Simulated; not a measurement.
# GdZn: the cost of one run

Computed with an electronic-structure code (DFT PBE+U (U_eff = 6 eV on Gd 4f), scalar-relativistic, plane waves, PAW, unless a step's input says otherwise).

6 further runs of the same task are left out: 6 set aside as unsound or not needed.

## (1) The starting structure

The structure is cubic, space group Pm-3m (No. 221). The conventional cell has a = 3.618 Å, b = 3.618 Å, c = 3.618 Å, α = 90.00°, β = 90.00°, γ = 90.00°. Gd (site symmetry m-3m) is surrounded by 8 Zn at 3.13 Å. Zn (site symmetry m-3m) is surrounded by 8 Gd at 3.13 Å.

As a file:

```cif
data_structure
_symmetry_space_group_name_H-M 'Pm-3m'
_symmetry_Int_Tables_number 221
_cell_length_a 3.6180
_cell_length_b 3.6180
_cell_length_c 3.6180
_cell_angle_alpha 90.000
_cell_angle_beta 90.000
_cell_angle_gamma 90.000
_cell_volume 47.36
loop_
_atom_site_label
_atom_site_type_symbol
_atom_site_symmetry_multiplicity
_atom_site_Wyckoff_symbol
_atom_site_fract_x
_atom_site_fract_y
_atom_site_fract_z
_atom_site_occupancy
Gd1 Gd 1 a 0.00000 0.00000 0.00000 1
Zn1 Zn 1 b 0.50000 0.50000 0.50000 1
```

The moments start at Gd 7.00 μB.

## (2) First run, at the start cell

input.yaml

```yaml
crystal:
  lattice:
    - [3.618, 0.0, 0.0]
    - [0.0, 3.618, 0.0]
    - [0.0, 0.0, 3.618]
  atoms:
    - { symbol: Gd, position: [0.0, 0.0, 0.0], spin: 7.0 }
    - { symbol: Zn, position: [0.5, 0.5, 0.5] }
basis:
  ecutwfc: 420
  ecutrho_ratio: 4
kpoints:
  mp_grid: { grid: [4, 4, 4] }
hamiltonian:
  xc: pbe
  hubbard: { sites: [{ species: Gd, l: f, u_eff: 6.0 }] }
scf:
  occupations: { method: gaussian, width: 0.05 }
output:
  forces: true
  stress: true
  eigenvalues: true
  populations: true
  hubbard: { sites: [{ species: Gd, l: f }] }
magnetization:
  spin_polarized: true
```

The run is started by

```bash
dft run input.yaml --threads 2 --pin off --max-ram 5120MiB --backend cpu --events-out ev --progress --plain --runs-dir out
```

What time and memory should one allow on 2 threads of Intel Xeon Platinum 8488C (Sapphire Rapids), shared host?

About 1.9 s, with a peak of 0.44 GiB.
